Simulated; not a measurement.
# Cu on a two-dimensional sheet of InAs of the honeycomb type: a line through an energy map, part 2 of 2

One line of a two-coordinate grid on Cu on a two-dimensional sheet of InAs of the honeycomb type (2 atoms of substrate and one adsorbate in a 1 × 1 cell): position of Cu3 along the first surface vector, from above In1 is varied, at position of Cu3 along the second surface vector, from above In1 = 0.222.

DFT PBE+D3(BJ), scalar-relativistic, plane waves, PAW. The steps go on from the part before.

## (7) The run at (8/9, 2/9) of the map's two axes

The input, input.yaml:

```yaml
crystal:
  lattice:
    - [4.3353545871, 0.0, 0.0]
    - [-2.1676772936, 3.7545272069, 0.0]
    - [0.0, 0.0, 17.9695315915]
  atoms:
    - { symbol: In, position: [0.3333333333, 0.6666666667, 0.2598582811] }
    - { symbol: As, position: [0.6666666667, 0.3333333333, 0.2225990132] }
    - { symbol: Cu, position: [1.2222222222, 0.8888888889, 0.443502467], spin: 1.0 }
basis:
  ecutwfc: 420
kpoints:
  mp_grid: { grid: [6, 6, 1] }
hamiltonian:
  xc: pbe
  pseudopotentials: { kind: paw, paw: { folder: soft_1 } }
  dispersion: d3bj
scf:
  occupations: { method: gaussian, width: 0.05 }
output:
  forces: true
  eigenvalues: true
  populations: true
  write_density: true
  write_potential: true
  elf: true
  volumetric_format: npy
magnetization:
  spin_polarized: true
efield:
  axis: 3
  dipole_correction: true
  ramp_width: 0.04
```

Run with:

```bash
> dft run input.yaml --threads 1 --pin off --max-ram 3072MiB --backend cpu --events-out ev --progress --plain --runs-dir out
```

Log:

```text
Warning: RAYON_NUM_THREADS=1 ignored (pool sized by the plan → 1); use --threads N
Engine: dft, aarch64-unknown-linux-gnu
Pseudopotentials: kind: paw
Pseudopotential: In, paw, valence charge 13, recommended cutoff 420 eV (normal), <dir>
Pseudopotential: As, paw, valence charge 15, recommended cutoff 420 eV (normal), <dir>
Pseudopotential: Cu, paw, valence charge 19, recommended cutoff 420 eV (normal), <dir>
Functional definition: PBE
  parameter kappa = 0.804
  parameter beta = 0.06672455060314922
  exchange = pbe_x(kappa = kappa, mu = beta*pi^2/3)
  correlation = pbe_c(beta = beta)
Crystal: 3 atoms, lattice volume = 292.494 Å³
Basis set: ecut = 420 eV, 5743 PW (Γ), exchange–correlation on 60×60×250 points (8 copies of the dense FFT grid, shifted against one another)
Bands: 29, of which v1, the nominal top of the filled ones, is band 24 counted from 1 (23 counted from 0)
Symmetry: 1 space group operations
k-points: 20 of 36 (time reversal used)
Non-local potential: In, projectors of the file, l = 0: 2, l = 1: 2, l = 2: 2, l = 3: 1
Non-local potential: As, projectors of the file, l = 0: 2, l = 1: 2, l = 2: 3, l = 3: 1
Non-local potential: Cu, projectors of the file, l = 0: 3, l = 1: 2, l = 2: 3, l = 3: 1
PAW form: soft (Blöchl's): semilocal exchange-correlation on the pseudo side does not see the compensation charge
PAW one-centre angular grid: In, 590 points (default); XC on 64 Gauss nodes
PAW one-centre angular grid: As, 590 points (default); XC on 64 Gauss nodes
PAW one-centre angular grid: Cu, 590 points (default); XC on 64 Gauss nodes
Initial density: superposition of atomic densities (neutral atoms: chi_scale 0, normalization atom)
Starting moments: Σ|m| = 1 μB on 1 of 3 sites
Initial wavefunctions: pseudopotential atomic-orbital guess
Functional: x = pbe(κ = 0.804, μ = 0.2195149727645171), c = pbe(β = 0.06672455060314922)
SCF iter   1: F=—  HF=-17077.075235 eV  |F-HF|=—  |Δ(HF+E_count)|=         —  Δρ=3.06e-2 (↑3.06e-2 ↓2.90e-2)  dr2=1.40e1  dr2_m=3.35e-2  M=1.045 μB ∫|m|=1.054 μB  β_m=1.00  ethr=3.10e-3  p=-0.000 e·Å  D=-1.05e-6 V/Å  ΔV_dip=0.00 eV  dr2_dipole=2.01e0  V_vac-E_F(+/−)=4.58/4.58 eV  ⟨swp⟩=7.9  Hψ=5474  notcnv=0
efield: sawtooth ramp at fractional position 0.8131 (placed from the atoms, in the widest stretch of the axis that holds none; the zero of the levels goes with the place), width 0.0400; the density the first Hamiltonian is built on has a dipole p = -0.000 e·Å; the dipole correction subtracts the counter field D = -1.05e-6 V/Å, which shifts the + side's vacuum level by +0.00 eV against the − side's; the planar-averaged density in the ramp window peaks in size at 4.6e-6 e/Å³
preconditioner: auto → LDOS  [metal: Δε(μ)=0.009 eV  Ē_g=9.632 eV  σ=0.050 eV  W_gap=0.10  n_scr=52 (ndim 8)  ℏωp=11.7 eV  f_vac=0.598  D(μ)=17.13/eV (n_scr^D=162)]
spin=Collinear: LDOS preconditioning applied to the charge; magnetization (m = ρ↑ − ρ↓) channel mixes plain (no charge-response kernel on spin).
SCF iter   2: F=—  HF=-17076.299572 eV  |F-HF|=—  |Δ(HF+E_count)|=   7.76e-1  Δρ=2.71e-2 (↑2.71e-2 ↓1.37e-2)  dr2=1.12e0  dr2_m=1.06e0  M=0.353 μB ∫|m|=0.390 μB  β_m=0.30  ethr=3.10e-3  p=0.072 e·Å  D=4.47e-2 V/Å  ΔV_dip=-0.80 eV  dr2_dipole=7.26e-2  V_vac-E_F(+/−)=4.52/5.32 eV  ⟨swp⟩=3.0  Hψ=1833  notcnv=0  defer=39  κ⁻¹=1.0e0(r=1)
preconditioner: auto → Resta (q_TF=auto, 2.012 Å⁻¹)  ε∞=2.4  [insulator: Δε(μ)=0.053 eV  Ē_g=9.754 eV  σ=0.050 eV  W_gap=0.53  n_scr=52 (ndim 8)  ℏωp=11.7 eV  f_vac=0.599  D(μ)=5.69/eV (n_scr^D=40)  ε∞_Penn≈2.4  vacuum switching on, ρ_ref=6.9e-3 e/Å³]
spin=Collinear: Resta preconditioning applied to the charge; magnetization (m = ρ↑ − ρ↓) channel mixes plain (no charge-response kernel on spin).
SCF iter   3: F=—  HF=-17076.305428 eV  |F-HF|=—  |Δ(HF+E_count)|=   5.86e-3  Δρ=2.15e-2 (↑2.15e-2 ↓1.65e-2)  dr2=2.10e-1  dr2_m=9.51e-1  M=0.156 μB ∫|m|=0.209 μB  β_m=0.30  ethr=2.39e-3  p=0.066 e·Å  D=4.10e-2 V/Å  ΔV_dip=-0.74 eV  dr2_dipole=2.81e-3  V_vac-E_F(+/−)=4.57/5.31 eV  ⟨swp⟩=1.9  Hψ=1516  notcnv=0  defer=39  κ⁻¹=4.3e-3(r=2)
SCF iter   4: F=—  HF=-17076.374431 eV  |F-HF|=—  |Δ(HF+E_count)|=   6.90e-2  Δρ=1.58e-2 (↑1.58e-2 ↓1.44e-2)  dr2=3.51e-2  dr2_m=6.07e-1  M=0.084 μB ∫|m|=0.137 μB  β_m=0.30  ethr=4.46e-4  p=0.045 e·Å  D=2.80e-2 V/Å  ΔV_dip=-0.50 eV  dr2_dipole=1.30e-4  V_vac-E_F(+/−)=4.65/5.15 eV  ⟨swp⟩=2.1  Hψ=1462  notcnv=0  defer=48  κ⁻¹=1.1e-3(r=3)
SCF iter   5: F=—  HF=-17076.433083 eV  |F-HF|=—  |Δ(HF+E_count)|=   5.87e-2  Δρ=1.17e-2 (↑1.13e-2 ↓1.17e-2)  dr2=3.86e-3  dr2_m=3.54e-1  M=0.057 μB ∫|m|=0.098 μB  β_m=0.30  ethr=7.46e-5  p=0.033 e·Å  D=2.05e-2 V/Å  ΔV_dip=-0.37 eV  dr2_dipole=6.22e-5  V_vac-E_F(+/−)=4.71/5.08 eV  ⟨swp⟩=2.1  Hψ=1767  notcnv=0  defer=47  κ⁻¹=7.7e-5(r=4)
SCF iter   6: F=—  HF=-17076.460817 eV  |F-HF|=—  |Δ(HF+E_count)|=   2.77e-2  Δρ=8.59e-3 (↑8.53e-3 ↓8.59e-3)  dr2=7.20e-4  dr2_m=1.96e-1  M=0.044 μB ∫|m|=0.076 μB  β_m=0.30  ethr=8.21e-6  p=0.036 e·Å  D=2.21e-2 V/Å  ΔV_dip=-0.40 eV  dr2_dipole=7.03e-5  V_vac-E_F(+/−)=4.72/5.12 eV  ⟨swp⟩=2.0  Hψ=1936  notcnv=0  defer=47  κ⁻¹=3.4e-5(r=5)
SCF iter   7: F=—  HF=-17076.473365 eV  |F-HF|=—  |Δ(HF+E_count)|=   1.25e-2  Δρ=6.64e-3 (↑6.15e-3 ↓6.64e-3)  dr2=7.29e-4  dr2_m=1.10e-1  M=0.033 μB ∫|m|=0.059 μB  β_m=0.34  ethr=1.53e-6  p=0.034 e·Å  D=2.10e-2 V/Å  ΔV_dip=-0.38 eV  dr2_dipole=3.54e-5  V_vac-E_F(+/−)=4.73/5.11 eV  ⟨swp⟩=2.0  Hψ=1949  notcnv=0  defer=50
Mixer restart at iter 7: flushing history
spin-set hold released at iteration 7 (site moments contracting): the magnetisation degrees of freedom join the quasi-Newton model from the next iteration; the mixer history was flushed
SCF iter   8: F=—  HF=-17076.479955 eV  |F-HF|=—  |Δ(HF+E_count)|=   6.59e-3  Δρ=4.47e-3 (↑4.47e-3 ↓4.46e-3)  dr2=1.75e-4  dr2_m=5.35e-2  M=0.023 μB ∫|m|=0.046 μB  β_m=0.36  ethr=1.53e-6  p=0.033 e·Å  D=2.02e-2 V/Å  ΔV_dip=-0.36 eV  dr2_dipole=1.84e-5  V_vac-E_F(+/−)=4.74/5.10 eV  ⟨swp⟩=1.7  Hψ=1623  notcnv=0  defer=50  κ⁻¹=1.0e0(r=1)
density mixer auto → broyden: no gap read (density of states about μ 1.18 of a free-electron gas's, 52 screened modes)
SCF iter   9: F=—  HF=-17076.487425 eV  |F-HF|=—  |Δ(HF+E_count)|=   7.47e-3  Δρ=6.95e-4 (↑1.08e-4 ↓6.95e-4)  dr2=1.90e-3  dr2_m=3.27e-4  M=-0.000 μB ∫|m|=0.014 μB  β_m=0.30  ethr=3.71e-7  p=0.036 e·Å  D=2.24e-2 V/Å  ΔV_dip=-0.40 eV  dr2_dipole=4.04e-4  V_vac-E_F(+/−)=4.72/5.12 eV  ⟨swp⟩=2.7  Hψ=2167  notcnv=0  defer=50  κ⁻¹=3.9e-2(r=2)
SCF iter  10: F=—  HF=-17076.487463 eV  |F-HF|=—  |Δ(HF+E_count)|=   3.74e-5  Δρ=1.00e-4 (↑8.92e-5 ↓1.00e-4)  dr2=1.22e-5  dr2_m=2.26e-5  M=-0.002 μB ∫|m|=0.011 μB  β_m=1.20  ethr=3.71e-7  p=0.034 e·Å  D=2.07e-2 V/Å  ΔV_dip=-0.37 eV  dr2_dipole=5.67e-7  V_vac-E_F(+/−)=4.73/5.10 eV  ⟨swp⟩=2.1  Hψ=2235  notcnv=0  defer=47  κ⁻¹=2.2e-4(r=3)
SCF iter  11: F=—  HF=-17076.487788 eV  |F-HF|=—  |Δ(HF+E_count)|=   3.26e-4  Δρ=3.84e-5 (↑3.84e-5 ↓3.69e-5)  dr2=5.46e-6  dr2_m=3.17e-6  M=-0.003 μB ∫|m|=0.008 μB  β_m=1.20  ethr=2.60e-8  p=0.034 e·Å  D=2.09e-2 V/Å  ΔV_dip=-0.37 eV  dr2_dipole=9.00e-10  V_vac-E_F(+/−)=4.73/5.10 eV  ⟨swp⟩=2.1  Hψ=2072  notcnv=0  defer=47  κ⁻¹=2.1e-4(r=4)
SCF iter  12: F=—  HF=-17076.487916 eV  |F-HF|=—  |Δ(HF+E_count)|=   1.28e-4  Δρ=1.68e-5 (↑1.50e-5 ↓1.68e-5)  dr2=2.35e-6  dr2_m=4.13e-7  M=-0.003 μB ∫|m|=0.005 μB  β_m=0.65  ethr=1.16e-8  p=0.034 e·Å  D=2.09e-2 V/Å  ΔV_dip=-0.38 eV  dr2_dipole=2.29e-9  V_vac-E_F(+/−)=4.73/5.10 eV  ⟨swp⟩=2.0  Hψ=2054  notcnv=0  defer=47  κ⁻¹=1.5e-5(r=5)
SCF iter  13: F=—  HF=-17076.487970 eV  |F-HF|=—  |Δ(HF+E_count)|=   5.37e-5  Δρ=1.08e-5 (↑1.08e-5 ↓1.04e-5)  dr2=7.25e-7  dr2_m=2.18e-7  M=-0.002 μB ∫|m|=0.003 μB  β_m=0.43  ethr=4.99e-9  p=0.034 e·Å  D=2.09e-2 V/Å  ΔV_dip=-0.38 eV  dr2_dipole=2.55e-10  V_vac-E_F(+/−)=4.72/5.10 eV  ⟨swp⟩=2.0  Hψ=2055  notcnv=0  defer=47  κ⁻¹=2.3e-6(r=6)
SCF iter  14: F=—  HF=-17076.487975 eV  |F-HF|=—  |Δ(HF+E_count)|=   4.91e-6  Δρ=5.39e-6 (↑5.39e-6 ↓5.36e-6)  dr2=1.42e-8  dr2_m=7.37e-8  M=-0.000 μB ∫|m|=0.001 μB  β_m=0.89  ethr=2.13e-10  p=0.034 e·Å  D=2.09e-2 V/Å  ΔV_dip=-0.38 eV  dr2_dipole=4.44e-12  V_vac-E_F(+/−)=4.72/5.10 eV  ⟨swp⟩=14.9  Hψ=9034  notcnv=0  κ⁻¹=4.5e-8(r=7)
SCF iter  15: F=—  HF=-17076.487978 eV  |F-HF|=—  |Δ(HF+E_count)|=   2.84e-6  Δρ=1.16e-6 (↑1.16e-6 ↓1.09e-6)  dr2=2.01e-9  dr2_m=2.98e-9  M=0.000 μB ∫|m|=0.000 μB  β_m=0.80  ethr=3.01e-11  p=0.034 e·Å  D=2.09e-2 V/Å  ΔV_dip=-0.38 eV  dr2_dipole=7.39e-11  V_vac-E_F(+/−)=4.72/5.10 eV  ⟨swp⟩=9.3  Hψ=7882  notcnv=0  κ⁻¹=7.6e-9(r=8)
SCF iter  16: F=—  HF=-17076.487978 eV  |F-HF|=—  |Δ(HF+E_count)|=   2.07e-7  Δρ=1.97e-6 (↑1.97e-6 ↓7.69e-7)  dr2=3.88e-9  dr2_m=4.75e-9  M=0.000 μB ∫|m|=0.000 μB  β_m=1.14  ethr=4.27e-12  p=0.034 e·Å  D=2.09e-2 V/Å  ΔV_dip=-0.38 eV  dr2_dipole=9.32e-11  V_vac-E_F(+/−)=4.72/5.10 eV  ⟨swp⟩=7.8  Hψ=6683  notcnv=0  κ⁻¹=3.5e-8(r=8)
SCF iter  17: F=—  HF=-17076.487978 eV  |F-HF|=—  |Δ(HF+E_count)|=   4.95e-8  Δρ=8.28e-7 (↑8.28e-7 ↓3.72e-7)  dr2=8.26e-10  dr2_m=8.34e-10  M=0.000 μB ∫|m|=0.000 μB  β_m=1.20  ethr=4.27e-12  p=0.034 e·Å  D=2.09e-2 V/Å  ΔV_dip=-0.38 eV  dr2_dipole=4.96e-13  V_vac-E_F(+/−)=4.72/5.10 eV  ⟨swp⟩=7.2  Hψ=5787  notcnv=0  κ⁻¹=4.7e-8(r=8)
SCF iter  18: F=—  HF=-17076.487978 eV  |F-HF|=—  |Δ(HF+E_count)|=   4.78e-8  Δρ=2.58e-7 (↑2.58e-7 ↓1.51e-7)  dr2=1.05e-10  dr2_m=9.22e-11  M=0.000 μB ∫|m|=0.000 μB  β_m=1.20  ethr=1.76e-12  p=0.034 e·Å  D=2.09e-2 V/Å  ΔV_dip=-0.38 eV  dr2_dipole=3.98e-13  V_vac-E_F(+/−)=4.72/5.10 eV  ⟨swp⟩=7.5  Hψ=6139  notcnv=0  κ⁻¹=3.1e-6(r=8)
SCF iter  19: F=-17076.487978 eV  HF=-17076.487978 eV  |F-HF|=1.62e-9  |Δ(HF+E_count)|=   1.14e-8  Δρ=7.95e-8 (↑4.69e-8 ↓7.95e-8)  dr2=1.53e-11  dr2_m=8.24e-12  M=0.000 μB ∫|m|=0.000 μB  ethr=1.00e-12  p=0.034 e·Å  D=2.09e-2 V/Å  ΔV_dip=-0.38 eV  dr2_dipole=3.68e-13  V_vac-E_F(+/−)=4.72/5.10 eV  ⟨swp⟩=6.8  Hψ=5775  notcnv=0
SCF 1 converged in 19 iterations: F = -17076.487978 eV  dr2 = 1.53e-11
WARN: the starting moments were not kept: the SCF closed with an absolute magnetisation of 2.4e-5 μB, where they sum to 1 μB in size (1 site). That is at most 0.1 of that sum. Measured as dr2_m measures the in/out step, that magnetisation stands 1.7e-10 eV from none, at or under the dr2_threshold of 1.0e-7 eV: it is no larger than a step whose dr2_m would equal this threshold. The system may hold no moment; this SCF shows only that its start led to no more than that. To try another start: raise the starting moments (crystal.atoms[].spin, magnetization.per_species, magnetization.initial_magnetization, or on a non-collinear deck that types none of these the spinor_matrix: blocks that start its atoms; where the total moment is fixed, keep their sum and leave initial_magnetization as it is; typed ones take the place of any that the run laid by itself, positive ones on a crystal's lanthanoids without a Hubbard term where scf.initial_density.shell_occupations: [] is typed) or, if the notice of its spin-set hold's release reads "site moments contracting" or "site moments show no strong build", lengthen the hold (scf.mixing.spin_hold: { on: { confirm: 4 } }). Each may lead to a state that holds a moment. A second SCF, from the converged charge density, with the starting moments and any scf.initial_density.shell_occupations laid on it anew, would have followed, and was not run: the deck does not ask for one (magnetization.retry_lost_moments is false, the default). To let it run, set magnetization.retry_lost_moments: true and run the deck again, where that key's refused combinations let it; where memory then withholds it, that run's warning says so.
WARN: The output density's exchange-correlation potential varies sharply where the density is thin. Do not read a vacuum level from v_tot or v_xc, or from such a field of the output density. On a cell that repeats whose density bears no net charge and no dipole along the vacuum's axis use v_es (v_loc + v_h of the components); under efield.dipole_correction with no amplitude use v_es + v_field, which holds any external_charges[].barrier, or the levels of the report's work_function block, which leave it out; under a non-zero efield.amplitude the vacuum is tilted and has no level; on a cell that repeats and bears such a dipole with no correction it is tilted too, and efield.dipole_correction with no amplitude gives each side of its ramp a level where efield: is served; in a cell that repeats whose density bears a net charge (total_charge, or a fill off its count) it is curved and has none; of a slab under crystal.periodic whose density bears no net charge use v_es, which has a level on each side, short of where the two are joined; of another it falls or rises all the way out and has none; of a slab beside external_charges read slab_vacuum_level instead, which it has where they leave it neutral. The grid or the basis barely resolves most such structure, and the values can differ between equally converged runs; as a rule a tighter scf.convergence.dr2_threshold does not remove it. Where the density itself ripples (under the LDA too) a higher basis.ecutwfc lessens it. The files hold the spikes' plane waves up to the density's cutoff. Files: v_tot_of_output_density and the like, and their columns of v_z.tsv (output.write_potential); v_xc_of_output_density and the like, and their columns of v_comp_z.tsv (output.write_potential_components). Measured: with its Gaussian average of σ = 0.25 Å subtracted twice, the exchange-correlation potential is over 0.1 eV at 349 of the grid points where the equally averaged density (valence and model cores) is under 1e-3 e/Å³, and 0.479 eV at the most among them, at an averaged density of 6.0e-8 e/Å³. The input density's (outcome.potential() and, of a run that writes arrays, v_tot and v_xc) is over 0.1 eV, so measured, at 1903 points of its own thin density, 1.18 eV at the most. See output.write_potential in the manual, Limitations
this state was not tested for a lower state beside it, because the mixer in use, unlike msr1, does not test its closes by its own steps (another_mixer; see scf.mixing.algorithm and scf.lower_state_search)
SCF converged after 19 iterations
Magnetization: 0.0000 μB (23.5000 up, 23.5000 down)
Absolute magnetization: 0.0000 μB (∫|ρ↑−ρ↓|, with the PAW one-centre terms)
Spin contamination: 0.0000 ħ² per cell (⟨S²⟩ above its minimum at these occupations)
Per-site moments (μB) at R_I (Å): [(-9.469228314543449e-8, 1.0687947716219166), (2.0947213522379904e-6, 1.0687947716219166), (2.1723525845512568e-6, 1.459240840214903)]
Free energy (F): -17076.487978 eV
Harris-Foulkes:  -17076.487978 eV  (|F-HF|=1.62e-9)
Internal energy: -17076.486204 eV  (E = F + TS)
E sigma→0 (E₀):  -17076.487091 eV
Entropy (-TS):   -0.001774 eV (-0.591 meV/atom)
Fermi energy:    -1.636037 eV
Dipole field:    D = 0.020924 V/Å  (p = 0.033822 e·Å, saw-weighted, corrected)
Work function:   Φ+ = 4.7245 eV   Φ− = 5.1005 eV
Levels:          The Fermi level and band energies are counted from a zero that moves with the ramp; work functions are not
--- Per-component energies (eV) ---
  E_band       = -1239.980990
  E_kinetic    = 571.908850
  E_local      = -25799.043807  (includes V_loc(G=0)·N_el)
  E_nonlocal   = 845.901400
  E_hartree    = 12272.037620
  E_xc         = -274.915573
  E_vxc        = -241.902514  (∫ρ·V_xc dr)
  E_paw        = -8054.105389  (= ΣΔE_a)
  E_vpaw       = -1161.113844  (= ΣTr[D̂ρ^β])
  E_aug_tail   = 0.001117  (compensation charges beyond the density's cutoff)
  E_efield     = 0.000354  (sawtooth field / dipole correction)
  E_vefield    = 0.192349  (∫n·V_field dr)
  E_ewald      = 3362.247235
  E_disp       = -0.518011  (pairwise vdW)
  E_smearing   = -0.001774  (= −TS)
  E_closure    = 0.000000  (closes the sum)
  Σ components = -17076.487978   (vs F -17076.487978, Δ=0.00e0)
--- Forces (eV/Å), atoms counted from 1 ---
  atom   1  In    -0.05354154     0.04632793     0.46069487
  atom   2  As    -0.01907055    -0.01429883    -0.07318856
  atom   3  Cu     0.07261213    -0.03202907    -0.38750385
  max |Σ_I F_I| component: 2.47e-6 eV/Å
--- Band table (eV; the first three rows and the last of 40) ---
  k-point 0 ↑: bands = ["-112.1482", "-69.6019", "-69.5787", "-69.5523", "-36.4741", "-36.4729", "-36.4560", "-36.4548", "-36.4536", "-16.0176", "-15.9310", "-15.9241", "-15.8458", "-15.8391", "-12.4062", "-4.5813", "-2.7496", "-2.4640", "-2.4624", "-2.4161", "-2.4077", "-2.3219", "-1.9966", "-1.9928", "-1.1267", "1.0780", "2.8109", "2.9993", "3.0227"]
[... 3 lines left out ...]
--- Löwdin populations: 3 sites ---
  site symbol       q [e]    m [muB]
     0     In     12.7632    -0.0000
     1     As     15.2252     0.0000
     2     Cu     18.9416     0.0000
  spilling = 0.001490 (of n_electrons = 47.000000)
```

Wall time 83 s (1 thread of Arm Neoverse V1, shared host); peak memory 0.6 GiB.

Read from this run: work function 4.72 eV (top face), 5.10 eV (bottom face); dipole along +c 0.034 e·Å per cell.

Plane-averaged electrostatic potential energy of an electron across the slab, counted from the Fermi level:

(z (Å), V (eV)): (0.00, 5.10), (0.29, 5.10), (0.58, 5.10), (0.86, 5.09), (1.15, 5.08), (1.44, 5.07), (1.73, 5.03), (2.01, 4.94), (2.30, 4.75), (2.59, 4.35), (2.88, 3.49), (3.16, 1.42), (3.45, -0.82), (3.74, -2.17), (4.03, -4.47), (4.31, -7.23), (4.60, -8.18), (4.89, -6.17), (5.18, -3.13), (5.46, 0.05), (5.75, 2.46), (6.04, 3.53), (6.33, 4.00), (6.61, 4.07), (6.90, 3.70), (7.19, 2.39), (7.48, -0.51), (7.76, -3.16), (8.05, -3.74), (8.34, -1.90), (8.63, 1.15), (8.91, 3.25), (9.20, 3.99), (9.49, 4.35), (9.78, 4.53), (10.06, 4.63), (10.35, 4.67), (10.64, 4.70), (10.93, 4.71), (11.21, 4.72), (11.50, 4.72), (11.79, 4.72), (12.08, 4.72), (12.36, 4.72), (12.65, 4.72), (12.94, 4.72), (13.23, 4.72), (13.51, 4.72), (13.80, 4.72)

Site by site:

| atom | Löwdin electrons |
| --- | --- |
| In1 | 12.76 |
| As2 | 15.23 |
| Cu3 | 18.94 |

Density in a lattice plane of the grid's cell (edges 4.34 and 17.97 Å, at 0.333 of the third edge), which holds As.

Values in e/Å³, 12 rows by 6 columns:
```
0.00 0.00 0.00 0.00 0.00 0.00
0.00 0.00 0.00 0.00 0.00 0.00
0.00 0.00 0.00 0.00 0.00 0.00
0.00 0.00 0.00 0.00 0.00 0.00
0.00 0.00 0.00 0.00 0.00 0.00
0.01 0.01 0.01 0.01 0.01 0.01
0.02 0.02 0.03 0.03 0.02 0.01
0.03 0.03 0.03 0.03 0.03 0.03
0.22 0.19 0.22 0.64 6.45 0.66
0.05 0.02 0.05 0.22 0.44 0.22
0.00 0.00 0.00 0.00 0.00 0.00
0.00 0.00 0.00 0.00 0.00 0.00
```
Columns run along the first of these edges and rows up along the second, over one cell in 6 and 12 even steps from the bottom left corner. Atoms in the plane (fractional): As at (0.67, 0.22).

ELF in the same plane.

Values, 12 rows by 6 columns:
```
0.00 0.00 0.00 0.00 0.00 0.00
0.00 0.00 0.00 0.00 0.00 0.00
0.00 0.00 0.00 0.00 0.00 0.00
0.00 0.00 0.00 0.00 0.00 0.00
0.01 0.01 0.02 0.02 0.01 0.01
0.08 0.08 0.12 0.13 0.08 0.07
0.09 0.09 0.12 0.13 0.10 0.08
0.15 0.14 0.14 0.17 0.20 0.18
0.46 0.25 0.46 0.63 0.27 0.63
0.36 0.06 0.37 0.78 0.78 0.77
0.03 0.00 0.03 0.20 0.30 0.19
0.00 0.00 0.00 0.00 0.00 0.00
```
Columns run along the first of these edges and rows up along the second, over one cell in 6 and 12 even steps from the bottom left corner. Atoms in the plane (fractional): As at (0.67, 0.22).

Both are smooth fields of the valence electrons: close to the nuclei they are not physical.

Outside the cores ELF peaks at 0.82 beside As, off the lines to its neighbours, 1.4 Å from As; 0.73 on the As–In line, 1.1 Å from As.

## (8) Results

The summary covers parts 1 to 2.

| position of Cu3 along the first surface vector, from above In1 | step | energy (meV) | slope (meV per unit fraction) |
| --- | --- | --- | --- |
| 0.000 | 3 | 11 | −197 |
| 0.111 | 4 | 0 | 0 |
| 0.222 | – | 11 | 197 |
| 0.333 | – | 41 | 315 |
| 0.444 | 5 | 76 | 283 |
| 0.556 | – | 99 | 114 |
| 0.667 | 6 | 99 | −114 |
| 0.778 | – | 76 | −283 |
| 0.889 | 7 | 41 | −315 |

Energies count from the lowest point of the line. Rows without a step come from runs not printed here or follow by symmetry. Slopes come from the forces (and the stress, where the cell changes), not from differences of energies.

**Reading.** The lowest point computed on the line is at 0.111. A fit to energies and slopes at the lowest point and its two neighbours puts the minimum at 0.1111, with a curvature of about 1900 meV per (unit fraction)². The highest point computed, at 0.556, lies 99 meV above the lowest. This is one cut through a surface in two coordinates; the map's lowest point lies off it. The host is rigid and the atom is kept to this plane, so wells and barriers of the map are not those of diffusion.
